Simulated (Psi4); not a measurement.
# TPSS/def2-SVPD (core potential) run of [ICl2]− (SMILES Cl[I-]Cl)

What is the vertical ionisation energy of [ICl2]− at TPSS/def2-SVPD (core potential)? 

The calculation is run with Psi4 1.11.

11 further runs of the same task are left out: 8 that didn't finish, 3 set aside as unsound or not needed.

## (1) The molecule

The species is [ICl2]− (3 atoms), meant as a singlet with charge -1. SMILES: `Cl[I-]Cl`. Geometry: relaxed at GFN2-xTB.

Bond lengths: I1–Cl2 2.602 Å, I1–Cl3 2.601 Å. Angles: Cl2–I1–Cl3 180.0°.

## (2) The energy at TPSS/def2-SVPD (core potential)

The input, run.py:

```python
import numpy as np
from ase.calculators.psi4 import Psi4
from ase import Atoms

a = Atoms(['I', 'Cl', 'Cl'], positions=[
    [-0.000180, -0.000100, -0.000310],
    [-0.018750, -0.023810, 2.601290],
    [0.018930, 0.023910, -2.600980],
])
calc = Psi4(atoms=a, method='tpss', basis='def2-SVPD', memory='1600MB', num_threads=1, charge=-1, multiplicity=1, label='cl2i')
calc.psi4.set_options({'puream': True, 'e_convergence': 1e-09, 'd_convergence': 1e-08, 'scf_type': 'pk', 'dft_radial_points': 99, 'dft_spherical_points': 590})
a.calc = calc

print(f'energy: {a.get_potential_energy():.6f} eV')
```

On the command line:

```bash
$ python run.py
```

cl2i.dat:

```text
[...]
    !!!  WARNING: ECP capability is in beta. Please check occupations closely.  !!!
[...]
  Running in c1 symmetry.
[...]
  Nuclear repulsion =  202.308148434804195
[...]
  Multiplicity = 1
[...]
  Nalpha       = 30
  Nbeta        = 30
[...]
    Number of basis functions: 89
[...]
   @RKS iter   1: -1217.08391788555127   -1.27876e+00   1.20011e-02 ADIIS/DIIS
[...]
   @RKS iter  12: -1217.89805839665837   -4.54747e-13   3.29519e-09 DIIS
[...]
    Orbital Energies [Eh]
    ---------------------
    Doubly Occupied:
       1A   -100.789924     2A   -100.789810     3A     -9.058558
       4A     -9.058440     5A     -6.843716     6A     -6.843592
       7A     -6.836400     8A     -6.836400     9A     -6.836285
      10A     -6.836285    11A     -6.507635    12A     -4.573621
      13A     -4.549688    14A     -4.549688    15A     -1.685862
      16A     -1.679773    17A     -1.679773    18A     -1.660749
      19A     -1.660748    20A     -0.569847    21A     -0.555830
      22A     -0.464720    23A     -0.204073    24A     -0.130790
      25A     -0.130790    26A     -0.111978    27A     -0.108842
      28A     -0.108842    29A     -0.063933    30A     -0.063933
[...]
  @RKS Final Energy: -1217.89805839665837
   => Energetics <=
    Nuclear Repulsion Energy =            202.3081484348041954
    One-Electron Energy =               -2203.2490300783970270
    Two-Electron Energy =                 861.8505088245234447
    DFT Exchange-Correlation Energy =     -78.8076855775891261
    Empirical Dispersion Energy =           0.0000000000000000
    VV10 Nonlocal Energy =                  0.0000000000000000
    Total Energy =                      -1217.8980583966583708
[...]
 Multipole Moments:
 ------------------------------------------------------------------------------------
     Multipole            Electronic (a.u.)      Nuclear  (a.u.)        Total (a.u.)
 ------------------------------------------------------------------------------------
 L = 1.  Multiply by 2.5417464519 to convert [e a0] to [Debye]
 Dipole X            :         -0.0068556            0.0066520           -0.0002035
 Dipole Y            :         -0.0037967            0.0036956           -0.0001011
 Dipole Z            :         -0.0141554            0.0114563           -0.0026991
 Magnitude           :                                                    0.0027087
[...]
```

On the terminal:

```text
energy: -33140.694205 eV
```

Wall time 24 s (1 thread of AMD EPYC 7R43 (Zen 3), shared host); peak memory 0.76 GiB.

## (3) Doublet neutral ICl2, same level

The input, job.json:

```json
{
 "schema_name": "qcschema_input",
 "schema_version": 1,
 "molecule": {
  "schema_name": "qcschema_molecule",
  "schema_version": 2,
  "symbols": ["I", "Cl", "Cl"],
  "geometry": [-0.00034015, -0.00018897, -0.00058582, -0.03543236, -0.04499438, 4.91572567, 0.03577252, 0.04518335, -4.91513986],
  "molecular_charge": 0,
  "molecular_multiplicity": 2,
  "fix_symmetry": "c1",
  "fix_com": true,
  "fix_orientation": true
 },
 "driver": "energy",
 "model": {
  "method": "tpss",
  "basis": "def2-SVPD"
 },
 "keywords": {
  "reference": "uks",
  "puream": true,
  "e_convergence": 1e-09,
  "d_convergence": 1e-08,
  "scf_type": "pk",
  "dft_radial_points": 99,
  "dft_spherical_points": 590,
  "maxiter": 200,
  "scf_properties": ["WIBERG_LOWDIN_INDICES", "DIPOLE", "MULLIKEN_CHARGES"]
 }
}
```

On the command line:

```bash
$ psi4 --qcschema job.json -n 1 --memory 1600MB
```

stdout (excerpt; [...] marks lines left out):

```text
[...]
    !!!  WARNING: ECP capability is in beta. Please check occupations closely.  !!!
[...]
  Running in c1 symmetry.
[...]
  Nuclear repulsion =  202.308148449126008
[...]
  Multiplicity = 2
[...]
  Nalpha       = 30
  Nbeta        = 29
[...]
    Number of basis functions: 89
[...]
   @UKS iter   1: -1216.91953650503206   -1.36679e+00   1.18443e-02 DIIS/ADIIS
[...]
   @UKS iter  23: -1217.73298684409065    1.36424e-12   9.76733e-09 DIIS
[...]
   @S^2 Observed:                7.511512990E-01
[...]
  @UKS Final Energy: -1217.73298684409065
   => Energetics <=
    Nuclear Repulsion Energy =            202.3081484491260085
    One-Electron Energy =               -2190.1455280051632144
    Two-Electron Energy =                 848.6094983415172237
    DFT Exchange-Correlation Energy =     -78.5051056295706502
    Empirical Dispersion Energy =           0.0000000000000000
    VV10 Nonlocal Energy =                  0.0000000000000000
    Total Energy =                      -1217.7329868440906466
[...]
 Multipole Moments:
 ------------------------------------------------------------------------------------
     Multipole            Electronic (a.u.)      Nuclear  (a.u.)        Total (a.u.)
 ------------------------------------------------------------------------------------
 L = 1.  Multiply by 2.5417464519 to convert [e a0] to [Debye]
 Dipole X            :          0.0025635           -0.0027210           -0.0001575
 Dipole Y            :          0.0014209           -0.0015118           -0.0000908
 Dipole Z            :          0.0033555           -0.0046867           -0.0013312
 Magnitude           :                                                    0.0013436
[...]
  Mulliken Charges: (a.u.)
   Center  Symbol    Alpha    Beta     Spin     Total
       1     I    12.38253 11.87438  0.50814  0.74309
       2    CL     8.80882  8.56264  0.24618 -0.37146
       3    CL     8.80866  8.56298  0.24568 -0.37163
   Total alpha = 30.00000, Total beta = 29.00000, Total charge =  0.00000
  Wiberg Bond Indices using Orthogonal Lowdin Orbitals:
  Total Bond Index:
  Irrep: 1 Size: 3 x 3
[...]
```

The result, in JSON:

```text
{
 "driver": "energy",
 "model": {
  "method": "tpss",
  "basis": "def2-SVPD"
 },
 "success": true,
 "return_result": -1217.7329868440906,
 "properties": {
  "calcinfo_nbasis": 89,
  "calcinfo_nmo": 89,
  "calcinfo_nalpha": 30,
  "calcinfo_nbeta": 29,
  "calcinfo_natom": 3,
  "nuclear_repulsion_energy": 202.308148449126,
  "return_energy": -1217.7329868440906,
  "scf_one_electron_energy": -2190.145528005163,
  "scf_two_electron_energy": 848.6094983415172,
  "scf_xc_energy": -78.50510562957065,
  "scf_dipole_moment": [-0.00015752237941808137, -9.081918423595181e-05, -0.0013312194079183604],
  "scf_total_energy": -1217.7329868440906,
  "scf_iterations": 23
 }
}
```

It took 50 s on 1 thread of AMD EPYC 7R43 (Zen 3), shared host; peak memory 0.75 GiB.

## (4) What came out

Level: TPSS/def2-SVPD (core potential).

```
                                                              quantity           value
                                         singlet [ICl2]−: total energy  -1217.89806 Eh
                                          singlet [ICl2]−: HOMO energy        -1.74 eV
                                          singlet [ICl2]−: LUMO energy         1.06 eV
singlet [ICl2]−: HOMO–LUMO gap (to an unbound level, set by the basis)         2.80 eV
                                    doublet neutral ICl2: total energy  -1217.73299 Eh
                                   doublet neutral ICl2: dipole moment          0.00 D
              doublet neutral ICl2: HOMO energy (highest over α and β)        -7.29 eV
               doublet neutral ICl2: LUMO energy (lowest over α and β)        -7.26 eV
                                            doublet neutral ICl2: ⟨S²⟩           0.751
                   vertical detachment energy (to the doublet neutral)        4.492 eV
```

What this shows: The vertical ionisation energy comes to 4.49 eV (433 kJ/mol). The negative HOMO energy of the first species, 1.74 eV, lies 2.75 eV below that difference.
